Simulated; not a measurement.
# K3W: what a guessed cell relaxes into

The task: take a trial cell of K3W to zero force and stress.

Method: DFT PBE, scalar-relativistic, plane waves, PAW.

## 1. The starting structure

The structure is cubic, space group Fm-3m (No. 225). Conventional cell: a = 8.054 Å, b = 8.054 Å, c = 8.054 Å, α = 90.00°, β = 90.00°, γ = 90.00°. Around K (site symmetry -43m) lie 4 K at 3.49 Å and 4 W at 3.49 Å. K (site symmetry m-3m) is surrounded by 8 K at 3.49 Å. Around W (site symmetry m-3m) lie 8 K at 3.49 Å.

As a file:

```cif
data_structure
_symmetry_space_group_name_H-M 'P 1'
_symmetry_Int_Tables_number 1
_cell_length_a 5.6953
_cell_length_b 5.6953
_cell_length_c 5.6953
_cell_angle_alpha 60.000
_cell_angle_beta 60.000
_cell_angle_gamma 60.000
_cell_volume 130.63
loop_
_atom_site_label
_atom_site_type_symbol
_atom_site_fract_x
_atom_site_fract_y
_atom_site_fract_z
_atom_site_occupancy
K1 K 0.75000 0.75000 0.75000 1
K2 K 0.50000 0.50000 0.50000 1
K3 K 0.25000 0.25000 0.25000 1
W1 W 0.00000 0.00000 0.00000 1
```

Recipe of the guess: ordered superstructure of bcc (Fm-3m, No. 225). The dimensions are guesses.

## 2. Probe: one point on a coarse mesh

input.yaml

```yaml
crystal:
  lattice:
    - [0.0, 4.02716767, 4.02716767]
    - [4.02716767, 0.0, 4.02716767]
    - [4.02716767, 4.02716767, 0.0]
  atoms:
    - { symbol: K, position: [0.75, 0.75, 0.75] }
    - { symbol: K, position: [0.5, 0.5, 0.5] }
    - { symbol: K, position: [0.25, 0.25, 0.25] }
    - { symbol: W, position: [0.0, 0.0, 0.0] }
basis:
  ecutwfc: 420
kpoints:
  mp_grid: { grid: [4, 4, 4] }
hamiltonian:
  xc: pbe
scf:
  occupations: { method: gaussian, width: 0.1 }
  lower_state_search: "off"
output:
  forces: true
  stress: true
  eigenvalues: true
```

Started as:

```bash
dft run input.yaml --threads 1 --pin off --max-ram 2048MiB --backend cpu --events-out ev --progress --plain --runs-dir out
```

The program printed, cut to the lines that bear on the results:

```text
[...]
SCF converged after 7 iterations
Free energy (F): -14990.183492 eV
[...]
E sigma→0 (E₀):  -14990.149860 eV
Entropy (-TS):   -0.067265 eV (-16.816 meV/atom)
Fermi energy:    6.625028 eV
[...]
--- Forces (eV/Å), atoms counted from 1 ---
  atom   1  K     -0.00000000    -0.00000000     0.00000000
  atom   2  K      0.00000000     0.00000000     0.00000000
  atom   3  K     -0.00000000     0.00000000     0.00000000
  atom   4  W     -0.00000000     0.00000000    -0.00000000
[...]
--- Stress (GPa, compression-positive) ---
        3.200865       0.000000       0.000000
        0.000000       3.200865      -0.000000
       -0.000000      -0.000000       3.200865
  P = ⅓ Tr σ = 3.2009 GPa (32.009 kbar)
--- Band table (eV; the first three rows and the last of 8) ---
  k-point 0: bands = ["-66.8477", "-31.0911", "-31.0911", "-31.0911", "-24.7269", "-24.1592", "-24.1360", "-8.3011", "-8.3011", "-8.3011", "-7.7903", "-7.7903", "-7.7903", "-7.5887", "-7.5887", "-7.5887", "2.9687", "6.2530", "6.2530", "6.6365", "6.6365", "6.6365", "8.5742", "8.5742", "8.5742"]
[...]
```

It took 3.4 s on 1 thread of Arm Neoverse N1, shared host; peak memory 0.34 GiB.

Read-out: pressure 3.2 GPa, largest force 0.00 eV/Å, gap on this mesh none (metal). The coarse relaxation is skipped.

## 3. Final relaxation

Changes to input.yaml since step 2:

```diff
@@ -13,3 +13,3 @@
 kpoints:
-  mp_grid: { grid: [4, 4, 4] }
+  mp_grid: { grid: [10, 10, 10] }
 hamiltonian:
@@ -18,3 +18,2 @@
   occupations: { method: gaussian, width: 0.1 }
-  lower_state_search: "off"
 output:
@@ -23 +22,10 @@
   eigenvalues: true
+  write_density: true
+  write_potential: true
+  elf: true
+  volumetric_format: npy
+relax:
+  adjacent_minimum: "off"
+  f_tol: 0.01
+  max_steps: 80
+  cell: { stress_tol: 0.05 }
```

Started as:

```bash
dft run input.yaml --threads 1 --pin off --max-ram 2048MiB --backend cpu --events-out ev --progress --plain --runs-dir out
```

The program printed:

```text
Warning: RAYON_NUM_THREADS=1 ignored (pool sized by the plan → 1); use --threads N
Engine: dft, aarch64-unknown-linux-gnu
Pseudopotentials: kind: paw
Pseudopotential: K, paw, valence charge 9, recommended cutoff 420 eV (normal), K.paw
Pseudopotential: W, paw, valence charge 14, recommended cutoff 420 eV (normal), W.paw
Functional definition: PBE
  parameter kappa = 0.804
  parameter beta = 0.06672455060314922
  exchange = pbe_x(kappa = kappa, mu = beta*pi^2/3)
  correlation = pbe_c(beta = beta)
Crystal: 4 atoms, lattice volume = 130.626 Å³
Basis set: ecut = 420 eV, 2637 PW (Γ), exchange–correlation on 80×80×80 points (8 copies of the dense FFT grid, shifted against one another)
Bands: 25, of which v1, the nominal top of the filled ones, is band 21 counted from 1 (20 counted from 0)
Symmetry: 48 space group operations
Space group: Fm-3m (ITA 225), of the structure as read, at distance tolerance 5.1e-5 Å
k-points: 47 of 1000
Non-local potential: K, projectors of the file, l = 0: 3, l = 1: 2, l = 2: 2
Non-local potential: W, projectors of the file, l = 0: 3, l = 1: 2, l = 2: 2, l = 3: 1
PAW form: soft (Blöchl's): semilocal exchange-correlation on the pseudo side does not see the compensation charge
PAW one-centre angular grid: K, 110 points (default); XC on 64 Gauss nodes
PAW one-centre angular grid: W, 590 points (default); XC on 64 Gauss nodes
Initial density: superposition of atomic densities (neutral atoms: chi_scale 0, normalization atom), corrected by the library's trained network
Initial wavefunctions: pseudopotential atomic-orbital guess
Functional: x = pbe(κ = 0.804, μ = 0.2195149727645171), c = pbe(β = 0.06672455060314922)
SCF iter   1: F=—  HF=-14990.205224 eV  |F-HF|=—  |Δ(HF+E_count)|=         —  Δρ=1.38e-2  dr2=3.08e-1  ethr=1.77e-3  ⟨swp⟩=5.9  Hψ=5698  notcnv=0
preconditioner: auto → Kerker (q_TF=auto, 2.249 Å⁻¹)  [metal: Δε(μ)=0.003 eV  Ē_g=10.946 eV  σ=0.100 eV  W_gap=0.02  n_scr=26 (ndim 8)  ℏωp=16.9 eV  f_vac=0.000  D(μ)=12.45/eV (n_scr^D=168)]
SCF iter   2: F=—  HF=-14990.182678 eV  |F-HF|=—  |Δ(HF+E_count)|=   2.25e-2  Δρ=7.22e-3  dr2=8.11e-2  ethr=7.51e-4  ⟨swp⟩=1.0  Hψ=1551  notcnv=0
SCF iter   3: F=—  HF=-14990.175952 eV  |F-HF|=—  |Δ(HF+E_count)|=   6.73e-3  Δρ=7.70e-4  dr2=1.43e-3  ethr=1.98e-4  ⟨swp⟩=2.0  Hψ=1337  notcnv=0
SCF iter   4: F=—  HF=-14990.175626 eV  |F-HF|=—  |Δ(HF+E_count)|=   3.26e-4  Δρ=2.46e-4  dr2=2.90e-4  ethr=3.48e-6  ⟨swp⟩=2.0  Hψ=1404  notcnv=0
SCF iter   5: F=—  HF=-14990.175528 eV  |F-HF|=—  |Δ(HF+E_count)|=   9.81e-5  Δρ=1.72e-4  dr2=4.51e-5  ethr=7.08e-7  ⟨swp⟩=2.0  Hψ=1398  notcnv=0
SCF iter   6: F=—  HF=-14990.175527 eV  |F-HF|=—  |Δ(HF+E_count)|=   4.73e-7  Δρ=3.04e-5  dr2=1.72e-6  ethr=1.10e-7  ⟨swp⟩=2.1  Hψ=1417  notcnv=0
SCF iter   7: F=-14990.175528 eV  HF=-14990.175528 eV  |F-HF|=1.18e-8  |Δ(HF+E_count)|=   2.00e-7  Δρ=7.29e-6  dr2=8.37e-8  ethr=2.44e-10  ⟨swp⟩=6.9  Hψ=8468  notcnv=0
SCF 1 converged in 7 iterations: F = -14990.175528 eV  dr2 = 8.37e-8
relax step   1: F+E_penalty+E_count = -14990.17552757 eV  Δ(F+E_penalty+E_count) = +0.000e0 eV  max|allowed force component| = 2.602e-18 eV/Å  Δτ_max = 0.0000 Å  P = +3.173 GPa  Ω = 130.626 Å³  (7 SCF iters, dr2 threshold 1.00e-7 eV, accepted)
Crystal: 4 atoms, lattice volume = 142.023 Å³
Basis set: ecut = 420 eV, 2733 PW (Γ), exchange–correlation on 80×80×80 points (8 copies of the dense FFT grid, shifted against one another)
Initial density: handed on by an earlier stage of this run
Initial wavefunctions: those handed on with the density
iter 1 solved again at ethr=1.79e-4 eV; its pass at ethr=3.10e-3 eV (dr2=7.35e-2 eV) is discarded
SCF iter   1: F=—  HF=-14990.349015 eV  |F-HF|=—  |Δ(HF+E_count)|=         —  Δρ=4.81e-3  dr2=7.88e-2  ethr=1.79e-4  ⟨swp⟩=1.0  Hψ=6134  notcnv=0
preconditioner: auto → Kerker (q_TF=auto, 2.218 Å⁻¹)  [metal: Δε(μ)=0.003 eV  Ē_g=10.799 eV  σ=0.100 eV  W_gap=0.02  n_scr=26 (ndim 8)  ℏωp=16.2 eV  f_vac=0.000  D(μ)=16.15/eV (n_scr^D=228)]
SCF iter   2: F=—  HF=-14990.343285 eV  |F-HF|=—  |Δ(HF+E_count)|=   5.73e-3  Δρ=2.28e-3  dr2=1.65e-2  ethr=1.79e-4  ⟨swp⟩=1.1  Hψ=1180  notcnv=0
SCF iter   3: F=—  HF=-14990.342105 eV  |F-HF|=—  |Δ(HF+E_count)|=   1.18e-3  Δρ=3.26e-4  dr2=1.66e-4  ethr=4.03e-5  ⟨swp⟩=2.0  Hψ=1349  notcnv=0
SCF iter   4: F=—  HF=-14990.342150 eV  |F-HF|=—  |Δ(HF+E_count)|=   4.50e-5  Δρ=1.05e-4  dr2=3.68e-5  ethr=4.05e-7  ⟨swp⟩=2.0  Hψ=1427  notcnv=0
SCF iter   5: F=—  HF=-14990.342147 eV  |F-HF|=—  |Δ(HF+E_count)|=   3.39e-6  Δρ=3.28e-5  dr2=4.38e-6  ethr=8.96e-8  ⟨swp⟩=2.0  Hψ=1351  notcnv=0
SCF iter   6: F=—  HF=-14990.342146 eV  |F-HF|=—  |Δ(HF+E_count)|=   1.00e-6  Δρ=1.22e-5  dr2=4.61e-7  ethr=1.07e-8  ⟨swp⟩=2.0  Hψ=1340  notcnv=0
SCF iter   7: F=-14990.342146 eV  HF=-14990.342146 eV  |F-HF|=4.40e-8  |Δ(HF+E_count)|=   1.16e-7  Δρ=3.47e-6  dr2=5.74e-8  ethr=9.76e-10  ⟨swp⟩=8.9  Hψ=7787  notcnv=0
SCF 2 converged in 7 iterations: F = -14990.342146 eV  dr2 = 5.74e-8
relax step   2: F+E_penalty+E_count = -14990.34214559 eV  Δ(F+E_penalty+E_count) = -1.666e-1 eV  max|allowed force component| = 2.458e-17 eV/Å  Δτ_max = 0.0000 Å  P = +1.618 GPa  Ω = 142.023 Å³  energy of the carried Pulay correction = -5.304e-4 eV  (7 SCF iters, dr2 threshold 4.00e-7 eV, accepted)
Crystal: 4 atoms, lattice volume = 156.180 Å³
Basis set: ecut = 420 eV, 3119 PW (Γ), exchange–correlation on 80×80×80 points (8 copies of the dense FFT grid, shifted against one another)
iter 1 solved again at ethr=4.65e-4 eV; its pass at ethr=3.10e-3 eV (dr2=1.91e-1 eV) is discarded
SCF iter   1: F=—  HF=-14990.439574 eV  |F-HF|=—  |Δ(HF+E_count)|=         —  Δρ=6.78e-3  dr2=2.00e-1  ethr=4.65e-4  ⟨swp⟩=1.0  Hψ=6116  notcnv=0
preconditioner: auto → Kerker (q_TF=auto, 2.183 Å⁻¹)  [metal: Δε(μ)=0.001 eV  Ē_g=10.753 eV  σ=0.100 eV  W_gap=0.01  n_scr=26 (ndim 8)  ℏωp=15.4 eV  f_vac=0.000  D(μ)=18.54/eV (n_scr^D=258)]
SCF iter   2: F=—  HF=-14990.425630 eV  |F-HF|=—  |Δ(HF+E_count)|=   1.39e-2  Δρ=3.13e-3  dr2=4.26e-2  ethr=4.65e-4  ⟨swp⟩=1.0  Hψ=1176  notcnv=0
SCF iter   3: F=—  HF=-14990.422362 eV  |F-HF|=—  |Δ(HF+E_count)|=   3.27e-3  Δρ=3.78e-4  dr2=2.13e-4  ethr=1.04e-4  ⟨swp⟩=2.0  Hψ=1338  notcnv=0
SCF iter   4: F=—  HF=-14990.422447 eV  |F-HF|=—  |Δ(HF+E_count)|=   8.52e-5  Δρ=1.03e-4  dr2=3.25e-5  ethr=5.20e-7  ⟨swp⟩=2.6  Hψ=2260  notcnv=0
SCF iter   5: F=—  HF=-14990.422447 eV  |F-HF|=—  |Δ(HF+E_count)|=   3.25e-7  Δρ=4.57e-5  dr2=1.00e-5  ethr=7.92e-8  ⟨swp⟩=2.0  Hψ=1406  notcnv=0
SCF iter   6: F=—  HF=-14990.422446 eV  |F-HF|=—  |Δ(HF+E_count)|=   1.54e-6  Δρ=1.43e-5  dr2=7.47e-7  ethr=2.44e-8  ⟨swp⟩=2.0  Hψ=1331  notcnv=0
SCF iter   7: F=-14990.422445 eV  HF=-14990.422445 eV  |F-HF|=5.55e-8  |Δ(HF+E_count)|=   2.55e-7  Δρ=4.15e-6  dr2=8.45e-8  ethr=9.76e-10  ⟨swp⟩=8.9  Hψ=7897  notcnv=0
SCF 3 converged in 7 iterations: F = -14990.422445 eV  dr2 = 8.45e-8
relax step   3: F+E_penalty+E_count = -14990.42244531 eV  Δ(F+E_penalty+E_count) = -8.030e-2 eV  max|allowed force component| = 1.388e-17 eV/Å  Δτ_max = 0.0000 Å  P = +0.304 GPa  Ω = 156.180 Å³  energy of the carried Pulay correction = -1.131e-3 eV  (7 SCF iters, dr2 threshold 4.00e-7 eV, accepted)
Crystal: 4 atoms, lattice volume = 159.870 Å³
iter 1 solved again at ethr=3.47e-5 eV; its pass at ethr=3.10e-3 eV (dr2=1.42e-2 eV) is discarded
SCF iter   1: F=—  HF=-14990.427567 eV  |F-HF|=—  |Δ(HF+E_count)|=         —  Δρ=1.82e-3  dr2=1.54e-2  ethr=3.47e-5  ⟨swp⟩=1.0  Hψ=6167  notcnv=0
preconditioner: auto → Kerker (q_TF=auto, 2.175 Å⁻¹)  [metal: Δε(μ)=0.003 eV  Ē_g=10.805 eV  σ=0.100 eV  W_gap=0.02  n_scr=26 (ndim 8)  ℏωp=15.3 eV  f_vac=0.000  D(μ)=18.11/eV (n_scr^D=258)]
SCF iter   2: F=—  HF=-14990.426497 eV  |F-HF|=—  |Δ(HF+E_count)|=   1.07e-3  Δρ=8.09e-4  dr2=3.09e-3  ethr=3.47e-5  ⟨swp⟩=1.1  Hψ=1179  notcnv=0
SCF iter   3: F=—  HF=-14990.426234 eV  |F-HF|=—  |Δ(HF+E_count)|=   2.63e-4  Δρ=8.67e-5  dr2=1.46e-5  ethr=7.53e-6  ⟨swp⟩=2.0  Hψ=1327  notcnv=0
SCF iter   4: F=—  HF=-14990.426234 eV  |F-HF|=—  |Δ(HF+E_count)|=   1.69e-7  Δρ=2.81e-5  dr2=2.23e-6  ethr=3.56e-8  ⟨swp⟩=2.1  Hψ=2180  notcnv=0
SCF iter   5: F=—  HF=-14990.426234 eV  |F-HF|=—  |Δ(HF+E_count)|=   7.28e-8  Δρ=7.65e-6  dr2=2.71e-7  ethr=5.45e-9  ⟨swp⟩=2.0  Hψ=1309  notcnv=0
SCF iter   6: F=-14990.426234 eV  HF=-14990.426234 eV  |F-HF|=2.17e-8  |Δ(HF+E_count)|=   5.22e-8  Δρ=2.86e-6  dr2=3.95e-8  ethr=5.65e-10  ⟨swp⟩=8.7  Hψ=7044  notcnv=0
SCF 4 converged in 6 iterations: F = -14990.426234 eV  dr2 = 3.95e-8
relax step   4: F+E_penalty+E_count = -14990.42623432 eV  Δ(F+E_penalty+E_count) = -3.789e-3 eV  max|allowed force component| = 1.735e-17 eV/Å  Δτ_max = 0.0000 Å  P = +0.042 GPa  Ω = 159.870 Å³  energy of the carried Pulay correction = -1.278e-3 eV  (6 SCF iters, dr2 threshold 2.32e-7 eV, accepted)
Basis set: ecut = 420 eV, 3119 PW (Γ), exchange–correlation on 90×90×90 points (8 copies of the dense FFT grid, shifted against one another)
Initial wavefunctions: pseudopotential atomic-orbital guess (no wavefunctions were taken with the density)
iter 1 solved again at ethr=4.38e-7 eV; its pass at ethr=3.10e-3 eV (dr2=1.80e-4 eV) is discarded
SCF iter   1: F=—  HF=-14990.426891 eV  |F-HF|=—  |Δ(HF+E_count)|=         —  Δρ=1.66e-4  dr2=2.49e-6  ethr=4.38e-7  ⟨swp⟩=2.5  Hψ=8327  notcnv=0
preconditioner: auto → Kerker (q_TF=auto, 2.175 Å⁻¹)  [metal: Δε(μ)=0.003 eV  Ē_g=10.822 eV  σ=0.100 eV  W_gap=0.02  n_scr=26 (ndim 8)  ℏωp=15.3 eV  f_vac=0.000  D(μ)=17.75/eV (n_scr^D=258)]
SCF iter   2: F=—  HF=-14990.427288 eV  |F-HF|=—  |Δ(HF+E_count)|=   3.96e-4  Δρ=8.46e-5  dr2=8.11e-7  ethr=6.07e-9  ⟨swp⟩=2.0  Hψ=1369  notcnv=0
SCF iter   3: F=—  HF=-14990.427392 eV  |F-HF|=—  |Δ(HF+E_count)|=   1.04e-4  Δρ=4.26e-6  dr2=1.24e-8  ethr=1.98e-9  ⟨swp⟩=2.1  Hψ=2162  notcnv=0
SCF iter   4: F=—  HF=-14990.427392 eV  |F-HF|=—  |Δ(HF+E_count)|=   8.02e-8  Δρ=1.42e-6  dr2=3.34e-9  ethr=3.03e-11  ⟨swp⟩=2.0  Hψ=1271  notcnv=0
SCF iter   5: F=—  HF=-14990.427392 eV  |F-HF|=—  |Δ(HF+E_count)|=  1.29e-10  Δρ=3.10e-7  dr2=3.28e-10  ethr=8.15e-12  ⟨swp⟩=2.0  Hψ=1361  notcnv=0
SCF iter   6: F=-14990.427392 eV  HF=-14990.427392 eV  |F-HF|=2.36e-11  |Δ(HF+E_count)|=  5.28e-11  Δρ=8.72e-8  dr2=3.06e-11  ethr=1.00e-12  ⟨swp⟩=6.1  Hψ=5477  notcnv=0
SCF 5 converged in 6 iterations: F = -14990.427392 eV  dr2 = 3.06e-11
relax step   5: F+E_penalty+E_count = -14990.42739194 eV  Δ(F+E_penalty+E_count) = -1.158e-3 eV  max|allowed force component| = 1.503e-17 eV/Å  Δτ_max = 0.0000 Å  P = +0.046 GPa  Ω = 159.870 Å³  stress off target by 4.64e-2 GPa  SCF on the basis re-selected at this cell (its energy is not comparable with the rows above)  (6 SCF iters)
basis re-selected at this cell: Δ(F+E_penalty+E_count) = -1.158e-3 eV, ΔP = +0.004 GPa vs the last step (what re-selecting the basis moved, of the pressure what is left beyond the Pulay correction that the steps carried, after the strain that the cell walked since its last selection, with what the two solves' SCF thresholds leave and, on support functions, any second-order correction that the steps lacked; it is no measure of the basis error at this ecutwfc). The dense FFT grid was sized anew with the basis: this SCF ran on 45×45×45 points, the steps before it on 40×40×40, so part of this shift can come from that change (see relax.cell in the input reference). This SCF's stress stands 4.64e-2 GPa from its target on what of the cell is left free (relax.cell.stress_tol is 5.00e-2 GPa) and its largest allowed force component is 1.50e-17 eV/Å (relax.f_tol is 1.00e-2 eV/Å): within both
SCF converged after 6 iterations
Free energy (F): -14990.427392 eV
Harris-Foulkes:  -14990.427392 eV  (|F-HF|=2.36e-11)
Internal energy: -14990.338657 eV  (E = F + TS)
E sigma→0 (E₀):  -14990.383024 eV
Entropy (-TS):   -0.088735 eV (-22.184 meV/atom)
Fermi energy:    4.965670 eV
--- Per-component energies (eV) ---
  E_band       = -627.827524
  E_kinetic    = 1202.741077
  E_local      = -3163.236159  (includes V_loc(G=0)·N_el)
  E_nonlocal   = 46.437788
  E_hartree    = 1110.341054
  E_xc         = -663.411142
  E_vxc        = -721.581089  (∫ρ·V_xc dr)
  E_paw        = -10909.243525  (= ΣΔE_a)
  E_vpaw       = -212.871113  (= ΣTr[D̂ρ^β])
  E_aug_tail   = -0.000067  (compensation charges beyond the density's cutoff)
  E_ewald      = -2613.967683
  E_smearing   = -0.088735  (= −TS)
  E_closure    = 0.000000  (closes the sum)
  Σ components = -14990.427392   (vs F -14990.427392, Δ=0.00e0)
--- Forces (eV/Å), atoms counted from 1 ---
  atom   1  K      0.00000000     0.00000000    -0.00000000
  atom   2  K      0.00000000    -0.00000000    -0.00000000
  atom   3  K     -0.00000000    -0.00000000     0.00000000
  atom   4  W     -0.00000000     0.00000000    -0.00000000
  max |Σ_I F_I| component: 4.63e-18 eV/Å
--- Stress (GPa, compression-positive) ---
        0.046402       0.000000       0.000000
        0.000000       0.046402       0.000000
        0.000000       0.000000       0.046402
  P = ⅓ Tr σ = 0.0464 GPa (0.464 kbar)
--- Band table (eV; the first three rows and the last of 47) ---
  k-point 0: bands = ["-68.7143", "-32.9393", "-32.9393", "-32.9393", "-26.5369", "-25.9555", "-25.9439", "-10.0614", "-10.0614", "-10.0614", "-9.5166", "-9.5166", "-9.5166", "-9.4201", "-9.4201", "-9.4201", "1.5666", "4.7700", "4.7700", "4.9295", "4.9295", "4.9295", "6.7877", "6.7877", "6.7877"]
  k-point 1: bands = ["-68.7143", "-32.9393", "-32.9393", "-32.9393", "-26.5367", "-25.9553", "-25.9442", "-10.0626", "-10.0626", "-10.0623", "-9.5138", "-9.5138", "-9.5111", "-9.4261", "-9.4218", "-9.4218", "1.6336", "4.7832", "4.7832", "4.9127", "4.9382", "4.9382", "6.4290", "6.7662", "6.7662"]
  k-point 2: bands = ["-68.7143", "-32.9393", "-32.9393", "-32.9393", "-26.5364", "-25.9547", "-25.9452", "-10.0657", "-10.0657", "-10.0641", "-9.5061", "-9.5061", "-9.4971", "-9.4414", "-9.4266", "-9.4266", "1.8256", "4.8143", "4.8143", "4.8688", "4.9666", "4.9666", "5.7926", "6.7074", "6.7074"]
  k-point 46: bands = ["-68.7143", "-32.9393", "-32.9393", "-32.9393", "-26.5348", "-25.9514", "-25.9500", "-10.0902", "-10.0736", "-10.0604", "-9.5341", "-9.4858", "-9.4625", "-9.4486", "-9.4287", "-9.4255", "2.8533", "4.5012", "4.5674", "4.6179", "5.0256", "5.1315", "5.5107", "5.9060", "6.2138"]
--- Relaxed structure (4 steps of the walk, 4 accepted, 1 SCFs on fresh bases) ---
  F+E_penalty+E_count = -14990.42739194 eV   max|allowed force component| = 1.503e-17 eV/Å   (the final SCF, on the basis selected at the relaxed cell)
  cell:  # Å, volume = 159.8697 Å³
    - [-1.655995910691067e-33, 4.30769955568466, 4.30769955568466]
    - [4.30769955568466, -1.2929506533472561e-33, 4.30769955568466]
    - [4.30769955568466, 4.30769955568466, -9.23536180962326e-34]
  atoms:
    - { symbol: K, position: [0.75, 0.75, 0.75] }
    - { symbol: K, position: [0.5, 0.5, 0.5] }
    - { symbol: K, position: [0.25, 0.25, 0.25] }
    - { symbol: W, position: [-1.5234379639851658e-34, 2.7990409352598903e-35, 6.56638190485329e-35] }
```

Run time: 91 s. Hardware: 1 thread of Arm Neoverse N1, shared host; peak memory 0.49 GiB.

Step by step:

```csv
step,E - E(step 1) (eV/cell),largest force component (eV/Å),pressure (GPa),volume (Å³)
1,0.0000,0.0000,3.17,130.63
2,-0.1666,0.0000,1.62,142.02
3,-0.2469,0.0000,0.30,156.18
4,-0.2507,0.0000,0.04,159.87
5,-0.2519,0.0000,0.05,159.87
```

Step 1 is the start. Step 5 repeats the geometry before it on a plane-wave basis chosen anew for that cell, so its energy need not be comparable with the rows above.

Lengths and angles in the start's conventional setting:

|  | before | after | change |
| --- | --- | --- | --- |
| a (Å) | 8.054 | 8.615 | +7.0 % |
| b (Å) | 8.054 | 8.615 | +7.0 % |
| c (Å) | 8.054 | 8.615 | +7.0 % |
| volume (Å³/atom) | 32.66 | 39.97 | +22.4 % |
| shortest distance (Å) | 3.488 | 3.731 | +7.0 % |
| space group (0.01 Å) | Fm-3m | Fm-3m | same |

The run keeps the 48 symmetry operations of the start, so it could not have lowered the symmetry.

The maps below are laid out on this run's own conventional cell (a, b, c = 8.615, 8.615, 8.615 Å).

Density in a lattice plane of the grid's cell (edges 8.62 and 8.62 Å, at 0.000 of the third edge), which holds K and W.

Ten even steps from '0' (0.03 e/Å³) to '9' (5.16 e/Å³):
```
972000000015651000000027
210000000001110000000001
000000000000000000000000
000000000000000000000000
000000000000000000000000
000000000000000000000000
000000000000000000000000
110000000001210000000001
651000000027972000000015
873000000159795100000037
651000000027972000000015
110000000001210000000001
000000000000000000000000
000000000000000000000000
000000000000000000000000
000000000000000000000000
000000000000000000000000
210000000001110000000001
972000000015651000000027
795100000037873000000159
```
Columns run along the first of these edges and rows up along the second, over one cell in 24 and 20 even steps from the bottom left corner. Atoms in the plane (fractional): K at (0.00, 0.50), K at (0.50, 1.00), W at (0.00, 0.00), W at (0.50, 0.50).

ELF in the same plane.

Values, 12 rows by 12 columns:
```
0.68 0.31 0.39 0.38 0.04 0.65 0.87 0.65 0.04 0.38 0.39 0.31
0.42 0.39 0.39 0.25 0.11 0.04 0.07 0.04 0.11 0.25 0.39 0.39
0.40 0.38 0.25 0.16 0.25 0.38 0.40 0.38 0.25 0.16 0.25 0.38
0.07 0.04 0.11 0.25 0.39 0.39 0.42 0.39 0.39 0.25 0.11 0.04
0.87 0.65 0.04 0.38 0.39 0.31 0.68 0.31 0.39 0.38 0.04 0.65
0.53 0.87 0.07 0.40 0.42 0.68 0.00 0.68 0.42 0.40 0.07 0.87
0.87 0.65 0.04 0.38 0.39 0.31 0.68 0.31 0.39 0.38 0.04 0.65
0.07 0.04 0.11 0.25 0.39 0.39 0.42 0.39 0.39 0.25 0.11 0.04
0.40 0.38 0.25 0.16 0.25 0.38 0.40 0.38 0.25 0.16 0.25 0.38
0.42 0.39 0.39 0.25 0.11 0.04 0.07 0.04 0.11 0.25 0.39 0.39
0.68 0.31 0.39 0.38 0.04 0.65 0.87 0.65 0.04 0.38 0.39 0.31
0.00 0.68 0.42 0.40 0.07 0.87 0.53 0.87 0.07 0.40 0.42 0.68
```
Columns run along the first of these edges and rows up along the second, over one cell in 12 and 12 even steps from the bottom left corner. Atoms in the plane (fractional): K at (0.00, 0.50), K at (0.50, 1.00), W at (0.00, 0.00), W at (0.50, 0.50).

Both are smooth fields of the valence electrons: close to the nuclei they are not physical.

Maxima of ELF outside the ion cores: 0.51 between the atoms, 1.8 Å from W.

(Part 1 of 2 ends here.)
